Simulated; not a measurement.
**LiCl6: what a guessed cell relaxes into**

Aim: relax a trial structure of LiCl6 and see where it ends.

Method: DFT PBE, scalar-relativistic, plane waves, PAW.

## Step 1: Starting point

It takes space group Pm-3m (No. 221, cubic). Conventional cell: a = 5.805 Å, b = 5.805 Å, c = 5.805 Å, α = 90.00°, β = 90.00°, γ = 90.00°. Around Li (site symmetry m-3m) lie 6 Cl at 2.90 Å. Cl (site symmetry 4/mmm) has 2 Li at 2.90 Å and 4 Cl at 2.90 Å as nearest neighbours. Cl (site symmetry 4/mmm) has 4 Cl at 2.90 Å as nearest neighbours.

Coordinates:

```cif
data_structure
_symmetry_space_group_name_H-M 'Pm-3m'
_symmetry_Int_Tables_number 221
_cell_length_a 5.8050
_cell_length_b 5.8050
_cell_length_c 5.8050
_cell_angle_alpha 90.000
_cell_angle_beta 90.000
_cell_angle_gamma 90.000
_cell_volume 195.62
loop_
_atom_site_label
_atom_site_type_symbol
_atom_site_symmetry_multiplicity
_atom_site_Wyckoff_symbol
_atom_site_fract_x
_atom_site_fract_y
_atom_site_fract_z
_atom_site_occupancy
Li1 Li 1 a 0.00000 0.00000 0.00000 1
Cl1 Cl 3 d 0.50000 0.00000 0.00000 1
Cl2 Cl 3 c 0.00000 0.50000 0.50000 1
```

A structure generator made this guess: random cell by space group and Wyckoff sites (Pm-3m, No. 221). The dimensions are guesses.

## Step 2: A first look at the guess

input.yaml

```yaml
crystal:
  lattice:
    - [5.8050202, 0.0, 0.0]
    - [0.0, 5.8050202, 0.0]
    - [0.0, 0.0, 5.8050202]
  atoms:
    - { symbol: Li, position: [0.0, 0.0, 0.0] }
    - { symbol: Cl, position: [0.5, 0.0, 0.0] }
    - { symbol: Cl, position: [0.0, 0.5, 0.0] }
    - { symbol: Cl, position: [0.0, 0.0, 0.5] }
    - { symbol: Cl, position: [0.0, 0.5, 0.5] }
    - { symbol: Cl, position: [0.5, 0.0, 0.5] }
    - { symbol: Cl, position: [0.5, 0.5, 0.0] }
basis:
  ecutwfc: 420
kpoints:
  mp_grid: { grid: [4, 4, 4] }
hamiltonian:
  xc: pbe
scf:
  occupations: { method: gaussian, width: 0.1 }
  lower_state_search: "off"
output:
  forces: true
  stress: true
  eigenvalues: true
```

The run is started by

```console
$ dft run input.yaml --threads 1 --pin off --max-ram 2048MiB --backend cpu --events-out ev --progress --plain --runs-dir out
```

Log, cut to the lines that bear on the results:

```text
[...]
SCF converged after 7 iterations
Free energy (F): -6681.689796 eV
[...]
E sigma→0 (E₀):  -6681.619440 eV
Entropy (-TS):   -0.140712 eV (-20.102 meV/atom)
Fermi energy:    0.269504 eV
[...]
--- Forces (eV/Å), atoms counted from 1 ---
  atom   1  Li     0.00000000     0.00000000     0.00000000
  atom   2  Cl    -0.00000000    -0.00000000    -0.00000000
  atom   3  Cl    -0.00000000     0.00000000    -0.00000000
  atom   4  Cl     0.00000000     0.00000000     0.00000000
  atom   5  Cl     0.00000000    -0.00000000     0.00000000
  atom   6  Cl     0.00000000    -0.00000000    -0.00000000
  atom   7  Cl    -0.00000000    -0.00000000    -0.00000000
[...]
--- Stress (GPa, compression-positive) ---
       -2.895832      -0.000000       0.000000
        0.000000      -2.895832       0.000000
        0.000000      -0.000000      -2.895832
  P = ⅓ Tr σ = -2.8958 GPa (-28.958 kbar)
--- Band table (eV; the first three rows and the last of 10) ---
[...]
```

It took 2.9 s on 1 thread of Arm Neoverse V2, shared host; peak memory 0.37 GiB.

The probe gives pressure -2.9 GPa, largest force 0.00 eV/Å, gap on this mesh none (metal). A cheap, loose relaxation comes first.

## Step 3: A loose first relaxation

input.yaml: that of step 2 with these lines changed.

```diff
@@ -26 +26,6 @@
   eigenvalues: true
+relax:
+  adjacent_minimum: "off"
+  f_tol: 0.04
+  max_steps: 70
+  cell: { stress_tol: 0.4 }
```

The run is started by

```console
$ dft run input.yaml --threads 1 --pin off --max-ram 2048MiB --backend cpu --events-out ev --progress --plain --runs-dir out
```

Log:

```text
Warning: RAYON_NUM_THREADS=1 ignored (pool sized by the plan → 1); use --threads N
Engine: dft, aarch64-unknown-linux-gnu
Pseudopotentials: kind: paw
Pseudopotential: Li, paw, valence charge 3, recommended cutoff 420 eV (normal), Li.paw
Pseudopotential: Cl, paw, valence charge 7, recommended cutoff 420 eV (normal), Cl.paw
Functional definition: PBE
  parameter kappa = 0.804
  parameter beta = 0.06672455060314922
  exchange = pbe_x(kappa = kappa, mu = beta*pi^2/3)
  correlation = pbe_c(beta = beta)
Crystal: 7 atoms, lattice volume = 195.619 Å³
Basis set: ecut = 420 eV, 3887 PW (Γ), exchange–correlation on 80×80×80 points (8 copies of the dense FFT grid, shifted against one another)
Bands: 30, of which v1, the nominal top of the filled ones, is band 23 counted from 1 (22 counted from 0)
Symmetry: 48 space group operations
Space group: Pm-3m (ITA 221), of the structure as read, at distance tolerance 5.8e-5 Å
k-points: 10 of 64
Non-local potential: Li, projectors of the file, l = 0: 3, l = 1: 2, l = 2: 1
Non-local potential: Cl, projectors of the file, l = 0: 2, l = 1: 2, l = 2: 2
PAW form: soft (Blöchl's): semilocal exchange-correlation on the pseudo side does not see the compensation charge
PAW one-centre angular grid: Li, 110 points (default); XC on 64 Gauss nodes
PAW one-centre angular grid: Cl, 110 points (default); XC on 64 Gauss nodes
Initial density: superposition of atomic densities (neutral atoms: chi_scale 0, normalization atom), corrected by the library's trained network
Initial wavefunctions: pseudopotential atomic-orbital guess
Functional: x = pbe(κ = 0.804, μ = 0.2195149727645171), c = pbe(β = 0.06672455060314922)
SCF iter   1: F=—  HF=-6681.700120 eV  |F-HF|=—  |Δ(HF+E_count)|=         —  Δρ=3.46e-3  dr2=5.46e-2  ethr=1.77e-3  ⟨swp⟩=7.0  Hψ=1348  notcnv=0  defer=5
preconditioner: auto → LDOS  [metal: Δε(μ)=0.012 eV  Ē_g=10.626 eV  σ=0.100 eV  W_gap=0.06  n_scr=26 (ndim 8)  ℏωp=17.4 eV  f_vac=0.085  D(μ)=28.14/eV (n_scr^D=460)  β→1.0]
SCF iter   2: F=—  HF=-6681.697507 eV  |F-HF|=—  |Δ(HF+E_count)|=   2.61e-3  Δρ=2.99e-3  dr2=3.89e-2  ethr=1.21e-4  ⟨swp⟩=1.0  Hψ=380  notcnv=0  defer=6
SCF iter   3: F=—  HF=-6681.694296 eV  |F-HF|=—  |Δ(HF+E_count)|=   3.21e-3  Δρ=2.27e-3  dr2=2.31e-2  ethr=8.65e-5  ⟨swp⟩=1.0  Hψ=278  notcnv=0  defer=6
SCF iter   4: F=—  HF=-6681.689340 eV  |F-HF|=—  |Δ(HF+E_count)|=   4.96e-3  Δρ=7.25e-4  dr2=1.65e-3  ethr=5.13e-5  ⟨swp⟩=1.1  Hψ=293  notcnv=0  defer=6
SCF iter   5: F=—  HF=-6681.689505 eV  |F-HF|=—  |Δ(HF+E_count)|=   1.65e-4  Δρ=1.20e-4  dr2=2.23e-5  ethr=3.68e-6  ⟨swp⟩=2.4  Hψ=432  notcnv=0  defer=6
SCF iter   6: F=—  HF=-6681.689794 eV  |F-HF|=—  |Δ(HF+E_count)|=   2.89e-4  Δρ=2.37e-5  dr2=6.30e-7  ethr=4.96e-8  ⟨swp⟩=2.0  Hψ=507  notcnv=0  defer=6
SCF iter   7: F=-6681.689796 eV  HF=-6681.689796 eV  |F-HF|=3.45e-8  |Δ(HF+E_count)|=   1.67e-6  Δρ=4.25e-6  dr2=2.05e-8  ethr=2.22e-10  ⟨swp⟩=9.5  Hψ=1501  notcnv=0
SCF 1 converged in 7 iterations: F = -6681.689796 eV  dr2 = 2.05e-8
relax step   1: F+E_penalty+E_count = -6681.68979618 eV  Δ(F+E_penalty+E_count) = +0.000e0 eV  max|allowed force component| = 8.353e-30 eV/Å  Δτ_max = 0.0000 Å  P = -2.896 GPa  Ω = 195.619 Å³  (7 SCF iters, dr2 threshold 1.00e-7 eV, accepted)
Crystal: 7 atoms, lattice volume = 176.047 Å³
Basis set: ecut = 420 eV, 3407 PW (Γ), exchange–correlation on 80×80×80 points (8 copies of the dense FFT grid, shifted against one another)
Initial density: handed on by an earlier stage of this run
Initial wavefunctions: those handed on with the density
iter 1 solved again at ethr=3.31e-5 eV; its pass at ethr=3.10e-3 eV (dr2=1.49e-2 eV) is discarded
SCF iter   1: F=—  HF=-6681.956254 eV  |F-HF|=—  |Δ(HF+E_count)|=         —  Δρ=2.13e-3  dr2=1.47e-2  ethr=3.31e-5  ⟨swp⟩=1.7  Hψ=1491  notcnv=0
preconditioner: auto → LDOS  [metal: Δε(μ)=0.004 eV  Ē_g=11.008 eV  σ=0.100 eV  W_gap=0.02  n_scr=26 (ndim 8)  ℏωp=18.4 eV  f_vac=0.048  D(μ)=28.42/eV (n_scr^D=460)  β→1.0]
SCF iter   2: F=—  HF=-6681.949511 eV  |F-HF|=—  |Δ(HF+E_count)|=   6.74e-3  Δρ=6.58e-4  dr2=6.14e-4  ethr=3.27e-5  ⟨swp⟩=2.0  Hψ=577  notcnv=0
SCF iter   3: F=—  HF=-6681.950161 eV  |F-HF|=—  |Δ(HF+E_count)|=   6.50e-4  Δρ=2.20e-4  dr2=1.48e-4  ethr=1.36e-6  ⟨swp⟩=2.1  Hψ=484  notcnv=0
SCF iter   4: F=—  HF=-6681.950169 eV  |F-HF|=—  |Δ(HF+E_count)|=   7.38e-6  Δρ=1.48e-4  dr2=7.74e-5  ethr=3.28e-7  ⟨swp⟩=2.0  Hψ=513  notcnv=0
SCF iter   5: F=—  HF=-6681.950169 eV  |F-HF|=—  |Δ(HF+E_count)|=   1.14e-7  Δρ=1.16e-4  dr2=4.99e-5  ethr=1.72e-7  ⟨swp⟩=1.0  Hψ=300  notcnv=0
SCF iter   6: F=—  HF=-6681.950160 eV  |F-HF|=—  |Δ(HF+E_count)|=   8.48e-6  Δρ=7.07e-5  dr2=1.67e-5  ethr=1.11e-7  ⟨swp⟩=1.0  Hψ=300  notcnv=0
SCF iter   7: F=—  HF=-6681.950157 eV  |F-HF|=—  |Δ(HF+E_count)|=   2.71e-6  Δρ=1.97e-5  dr2=1.14e-6  ethr=3.71e-8  ⟨swp⟩=1.7  Hψ=406  notcnv=0
SCF iter   8: F=-6681.950157 eV  HF=-6681.950157 eV  |F-HF|=7.32e-9  |Δ(HF+E_count)|=   9.73e-9  Δρ=3.07e-6  dr2=2.02e-8  ethr=1.56e-9  ⟨swp⟩=5.8  Hψ=1231  notcnv=0
SCF 2 converged in 8 iterations: F = -6681.950157 eV  dr2 = 2.02e-8
relax step   2: F+E_penalty+E_count = -6681.95015735 eV  Δ(F+E_penalty+E_count) = -2.604e-1 eV  max|allowed force component| = 3.498e-30 eV/Å  Δτ_max = 0.0000 Å  P = -1.155 GPa  Ω = 176.047 Å³  energy of the carried Pulay correction = +1.256e-4 eV  (8 SCF iters, dr2 threshold 7.00e-7 eV, accepted)
Crystal: 7 atoms, lattice volume = 165.107 Å³
Basis set: ecut = 420 eV, 3239 PW (Γ), exchange–correlation on 80×80×80 points (8 copies of the dense FFT grid, shifted against one another)
iter 1 solved again at ethr=1.42e-5 eV; its pass at ethr=3.10e-3 eV (dr2=6.37e-3 eV) is discarded
SCF iter   1: F=—  HF=-6681.978324 eV  |F-HF|=—  |Δ(HF+E_count)|=         —  Δρ=1.43e-3  dr2=6.19e-3  ethr=1.42e-5  ⟨swp⟩=1.3  Hψ=1437  notcnv=0
preconditioner: auto → LDOS  [metal: Δε(μ)=0.011 eV  Ē_g=11.118 eV  σ=0.100 eV  W_gap=0.06  n_scr=26 (ndim 8)  ℏωp=18.9 eV  f_vac=0.035  D(μ)=28.52/eV (n_scr^D=460)  β→1.0]
SCF iter   2: F=—  HF=-6681.975495 eV  |F-HF|=—  |Δ(HF+E_count)|=   2.83e-3  Δρ=4.97e-4  dr2=3.49e-4  ethr=1.37e-5  ⟨swp⟩=2.1  Hψ=519  notcnv=0
SCF iter   3: F=—  HF=-6681.975968 eV  |F-HF|=—  |Δ(HF+E_count)|=   4.73e-4  Δρ=1.87e-4  dr2=9.95e-5  ethr=7.76e-7  ⟨swp⟩=2.2  Hψ=474  notcnv=0
SCF iter   4: F=—  HF=-6681.975975 eV  |F-HF|=—  |Δ(HF+E_count)|=   7.33e-6  Δρ=1.28e-4  dr2=5.17e-5  ethr=2.21e-7  ⟨swp⟩=2.2  Hψ=529  notcnv=0
SCF iter   5: F=—  HF=-6681.975975 eV  |F-HF|=—  |Δ(HF+E_count)|=   4.74e-7  Δρ=9.98e-5  dr2=3.36e-5  ethr=1.15e-7  ⟨swp⟩=1.0  Hψ=300  notcnv=0
SCF iter   6: F=—  HF=-6681.975969 eV  |F-HF|=—  |Δ(HF+E_count)|=   5.70e-6  Δρ=6.15e-5  dr2=1.21e-5  ethr=7.48e-8  ⟨swp⟩=1.0  Hψ=300  notcnv=0
SCF iter   7: F=-6681.975966 eV  HF=-6681.975967 eV  |F-HF|=2.15e-7  |Δ(HF+E_count)|=   2.31e-6  Δρ=1.36e-5  dr2=4.50e-7  ethr=1.56e-9  ⟨swp⟩=4.3  Hψ=1251  notcnv=0
SCF 3 converged in 7 iterations: F = -6681.975966 eV  dr2 = 4.50e-7
relax step   3: F+E_penalty+E_count = -6681.97596631 eV  Δ(F+E_penalty+E_count) = -2.581e-2 eV  max|allowed force component| = 6.198e-30 eV/Å  Δτ_max = 0.0000 Å  P = +0.506 GPa  Ω = 165.107 Å³  energy of the carried Pulay correction = +2.017e-4 eV  (7 SCF iters, dr2 threshold 7.00e-7 eV, accepted)
Crystal: 7 atoms, lattice volume = 167.997 Å³
Basis set: ecut = 420 eV, 3287 PW (Γ), exchange–correlation on 80×80×80 points (8 copies of the dense FFT grid, shifted against one another)
iter 1 solved again at ethr=1.17e-6 eV; its pass at ethr=3.10e-3 eV (dr2=5.25e-4 eV) is discarded
SCF iter   1: F=—  HF=-6681.980484 eV  |F-HF|=—  |Δ(HF+E_count)|=         —  Δρ=4.02e-4  dr2=4.90e-4  ethr=1.17e-6  ⟨swp⟩=1.9  Hψ=1425  notcnv=0
preconditioner: auto → LDOS  [metal: Δε(μ)=0.008 eV  Ē_g=11.092 eV  σ=0.100 eV  W_gap=0.05  n_scr=26 (ndim 8)  ℏωp=18.8 eV  f_vac=0.044  D(μ)=28.53/eV (n_scr^D=460)  β→1.0]
SCF iter   2: F=—  HF=-6681.980452 eV  |F-HF|=—  |Δ(HF+E_count)|=   3.20e-5  Δρ=1.46e-4  dr2=2.82e-5  ethr=1.09e-6  ⟨swp⟩=2.5  Hψ=490  notcnv=0
SCF iter   3: F=—  HF=-6681.980475 eV  |F-HF|=—  |Δ(HF+E_count)|=   2.26e-5  Δρ=5.24e-5  dr2=7.42e-6  ethr=6.26e-8  ⟨swp⟩=2.8  Hψ=514  notcnv=0
SCF iter   4: F=—  HF=-6681.980476 eV  |F-HF|=—  |Δ(HF+E_count)|=   5.37e-7  Δρ=3.20e-5  dr2=3.13e-6  ethr=1.65e-8  ⟨swp⟩=2.4  Hψ=535  notcnv=0
SCF iter   5: F=—  HF=-6681.980476 eV  |F-HF|=—  |Δ(HF+E_count)|=   8.21e-8  Δρ=2.38e-5  dr2=1.95e-6  ethr=6.95e-9  ⟨swp⟩=1.0  Hψ=300  notcnv=0
SCF iter   6: F=—  HF=-6681.980475 eV  |F-HF|=—  |Δ(HF+E_count)|=   2.60e-7  Δρ=1.63e-5  dr2=9.11e-7  ethr=4.33e-9  ⟨swp⟩=1.0  Hψ=300  notcnv=0
SCF iter   7: F=-6681.980475 eV  HF=-6681.980475 eV  |F-HF|=2.19e-8  |Δ(HF+E_count)|=   1.95e-7  Δρ=3.73e-6  dr2=3.96e-8  ethr=1.42e-9  ⟨swp⟩=4.4  Hψ=924  notcnv=0
SCF 4 converged in 7 iterations: F = -6681.980475 eV  dr2 = 3.96e-8
relax step   4: F+E_penalty+E_count = -6681.98047513 eV  Δ(F+E_penalty+E_count) = -4.509e-3 eV  max|allowed force component| = 2.127e-30 eV/Å  Δτ_max = 0.0000 Å  P = +0.005 GPa  Ω = 167.997 Å³  energy of the carried Pulay correction = +1.811e-4 eV  (7 SCF iters, dr2 threshold 6.40e-7 eV, accepted)
Initial wavefunctions: pseudopotential atomic-orbital guess (no wavefunctions were taken with the density)
iter 1 solved again at ethr=3.71e-8 eV; its pass at ethr=3.10e-3 eV (dr2=1.67e-5 eV) is discarded
SCF iter   1: F=—  HF=-6681.980155 eV  |F-HF|=—  |Δ(HF+E_count)|=         —  Δρ=1.74e-5  dr2=9.39e-8  ethr=3.71e-8  ⟨swp⟩=3.4  Hψ=2195  notcnv=0
preconditioner: auto → LDOS  [metal: Δε(μ)=0.008 eV  Ē_g=11.086 eV  σ=0.100 eV  W_gap=0.05  n_scr=26 (ndim 8)  ℏωp=18.8 eV  f_vac=0.043  D(μ)=28.53/eV (n_scr^D=460)  β→1.0]
SCF iter   2: F=—  HF=-6681.980344 eV  |F-HF|=—  |Δ(HF+E_count)|=   1.89e-4  Δρ=3.69e-6  dr2=3.29e-8  ethr=2.09e-10  ⟨swp⟩=2.3  Hψ=533  notcnv=0
SCF iter   3: F=—  HF=-6681.980344 eV  |F-HF|=—  |Δ(HF+E_count)|=   1.90e-8  Δρ=2.30e-6  dr2=2.00e-8  ethr=7.31e-11  ⟨swp⟩=2.0  Hψ=452  notcnv=0
SCF iter   4: F=—  HF=-6681.980344 eV  |F-HF|=—  |Δ(HF+E_count)|=  8.91e-10  Δρ=1.99e-6  dr2=1.37e-8  ethr=4.44e-11  ⟨swp⟩=1.0  Hψ=300  notcnv=0
SCF iter   5: F=—  HF=-6681.980344 eV  |F-HF|=—  |Δ(HF+E_count)|=   1.31e-9  Δρ=1.54e-6  dr2=8.24e-9  ethr=3.05e-11  ⟨swp⟩=1.0  Hψ=300  notcnv=0
SCF iter   6: F=-6681.980344 eV  HF=-6681.980344 eV  |F-HF|=5.26e-10  |Δ(HF+E_count)|=   1.70e-9  Δρ=5.10e-7  dr2=7.90e-10  ethr=9.96e-12  ⟨swp⟩=3.1  Hψ=1076  notcnv=0
SCF 5 converged in 6 iterations: F = -6681.980344 eV  dr2 = 7.90e-10
relax step   5: F+E_penalty+E_count = -6681.98034438 eV  Δ(F+E_penalty+E_count) = +1.308e-4 eV  max|allowed force component| = 1.263e-30 eV/Å  Δτ_max = 0.0000 Å  P = +0.005 GPa  Ω = 167.997 Å³  stress off target by 4.51e-3 GPa  SCF on the basis re-selected at this cell (its energy is not comparable with the rows above)  (6 SCF iters)
basis re-selected at this cell: Δ(F+E_penalty+E_count) = +1.308e-4 eV, ΔP = +0.000 GPa vs the last step (what re-selecting the basis moved, of the pressure what is left beyond the Pulay correction that the steps carried, after the strain that the cell walked since its last selection, with what the two solves' SCF thresholds leave and, on support functions, any second-order correction that the steps lacked; it is no measure of the basis error at this ecutwfc). This SCF's stress stands 4.51e-3 GPa from its target on what of the cell is left free (relax.cell.stress_tol is 4.00e-1 GPa) and its largest allowed force component is 1.26e-30 eV/Å (relax.f_tol is 4.00e-2 eV/Å): within both
SCF converged after 6 iterations
Free energy (F): -6681.980344 eV
Harris-Foulkes:  -6681.980344 eV  (|F-HF|=5.26e-10)
Internal energy: -6681.837702 eV  (E = F + TS)
E sigma→0 (E₀):  -6681.909023 eV
Entropy (-TS):   -0.142643 eV (-20.378 meV/atom)
Fermi energy:    1.823507 eV
--- Per-component energies (eV) ---
  E_band       = -251.923207
  E_kinetic    = 974.735252
  E_local      = -1589.299662  (includes V_loc(G=0)·N_el)
  E_nonlocal   = 138.628204
  E_hartree    = 475.289201
  E_xc         = -646.141034
  E_vxc        = -736.063154  (∫ρ·V_xc dr)
  E_paw        = -3973.562224  (= ΣΔE_a)
  E_vpaw       = 9.496837  (= ΣTr[D̂ρ^β])
  E_aug_tail   = 0.000566  (compensation charges beyond the density's cutoff)
  E_ewald      = -2061.488004
  E_smearing   = -0.142643  (= −TS)
  E_closure    = 0.000000  (closes the sum)
  Σ components = -6681.980344   (vs F -6681.980344, Δ=0.00e0)
--- Forces (eV/Å), atoms counted from 1 ---
  atom   1  Li     0.00000000     0.00000000     0.00000000
  atom   2  Cl    -0.00000000     0.00000000    -0.00000000
  atom   3  Cl    -0.00000000     0.00000000     0.00000000
  atom   4  Cl     0.00000000     0.00000000     0.00000000
  atom   5  Cl     0.00000000     0.00000000     0.00000000
  atom   6  Cl    -0.00000000    -0.00000000     0.00000000
  atom   7  Cl    -0.00000000    -0.00000000     0.00000000
  max |Σ_I F_I| component: 2.86e-30 eV/Å
--- Stress (GPa, compression-positive) ---
        0.004511      -0.000000      -0.000000
       -0.000000       0.004511      -0.000000
       -0.000000      -0.000000       0.004511
  P = ⅓ Tr σ = 0.0045 GPa (0.045 kbar)
--- Band table (eV; the first three rows and the last of 10) ---
  k-point 0: bands = ["-43.8824", "-13.7277", "-12.9161", "-12.9161", "-11.4888", "-11.4888", "-11.0082", "-3.0148", "-3.0148", "-3.0148", "-2.3741", "-2.3741", "-2.3741", "-0.5855", "-0.5855", "-0.5855", "0.5944", "0.5944", "0.5944", "2.7806", "2.7806", "2.7806", "2.8172", "2.8172", "2.8172", "6.8490", "8.7846", "8.7846", "8.7846", "9.2713"]
  k-point 1: bands = ["-43.8824", "-13.6071", "-13.0258", "-12.7772", "-11.7069", "-11.4578", "-11.1366", "-2.9045", "-2.9045", "-2.4334", "-2.4334", "-2.4078", "-1.7333", "-0.6583", "-0.6583", "-0.6160", "0.5132", "0.5132", "0.5464", "1.8259", "1.8354", "2.7751", "2.7751", "2.8032", "2.8032", "7.3085", "9.0159", "9.3509", "9.3509", "9.6961"]
  k-point 2: bands = ["-43.8824", "-13.3299", "-13.2938", "-12.5511", "-12.0088", "-11.3626", "-11.3232", "-2.6849", "-2.6849", "-2.6046", "-2.6046", "-1.2837", "-0.8961", "-0.7240", "-0.7240", "-0.2670", "0.0812", "0.3918", "0.4300", "0.4300", "0.7845", "2.7788", "2.7788", "2.7824", "2.7824", "8.1428", "9.2811", "9.4451", "10.2033", "10.2607"]
  k-point 9: bands = ["-43.8824", "-12.6921", "-12.6921", "-12.6921", "-12.1442", "-12.1442", "-12.1442", "-1.9776", "-0.7088", "-0.4197", "-0.4197", "-0.4197", "-0.3676", "-0.3676", "-0.3676", "-0.2498", "-0.2498", "-0.0589", "-0.0589", "-0.0589", "-0.0314", "-0.0314", "-0.0314", "0.8035", "0.8035", "8.4030", "8.4030", "8.4030", "10.9754", "11.3041"]
--- Relaxed structure (4 steps of the walk, 4 accepted, 1 SCFs on fresh bases) ---
  F+E_penalty+E_count = -6681.98034438 eV   max|allowed force component| = 1.263e-30 eV/Å   (the final SCF, on the basis selected at the relaxed cell)
  cell:  # Å, volume = 167.9966 Å³
    - [5.517811237652995, 5.2481590984552184e-33, -3.209883240645393e-33]
    - [5.2481590984552184e-33, 5.517811237652995, 0.0]
    - [-1.6691392851356043e-33, 0.0, 5.517811237652995]
  atoms:
    - { symbol: Li, position: [-1.9380913447908555e-47, 2.595347343849673e-47, 2.227149277767193e-47] }
    - { symbol: Cl, position: [0.5, 1.342796990350319e-47, 3.4211388289180104e-48] }
    - { symbol: Cl, position: [-1.941496285410971e-47, 0.5, -7.902787759819071e-48] }
    - { symbol: Cl, position: [-7.46235907057741e-48, 4.104061370724223e-47, 0.5] }
    - { symbol: Cl, position: [7.269920011450772e-49, 0.5, 0.5] }
    - { symbol: Cl, position: [0.5, 4.618537419039314e-48, 0.5] }
    - { symbol: Cl, position: [0.5, 0.5, -1.2957563314526964e-47] }
```

Wall time 16 s (1 thread of Arm Neoverse V2, shared host); peak memory 0.39 GiB.

Step by step:

```
step  E - E(step 1) (eV/cell)  largest force component (eV/Å)  pressure (GPa)  volume (Å³)
   1                   0.0000                          0.0000           -2.90       195.62
   2                  -0.2604                          0.0000           -1.15       176.05
   3                  -0.2862                          0.0000            0.51       165.11
   4                  -0.2907                          0.0000            0.00       168.00
   5                  -0.2905                          0.0000            0.00       168.00
```

Step 1 is the start. Step 5 repeats the geometry before it on a plane-wave basis chosen anew for that cell, so its energy need not be comparable with the rows above.

|  | before | after | change |
| --- | --- | --- | --- |
| a (Å) | 5.805 | 5.518 | -4.9 % |
| b (Å) | 5.805 | 5.518 | -4.9 % |
| c (Å) | 5.805 | 5.518 | -4.9 % |
| volume (Å³/atom) | 27.95 | 24.00 | -14.1 % |
| shortest distance (Å) | 2.903 | 2.759 | -4.9 % |
| space group (0.01 Å) | Pm-3m | Pm-3m | same |

Forces and stress were held to the start's 48 operations: a distortion of lower symmetry was not tested.

[end of part 1 of 2]
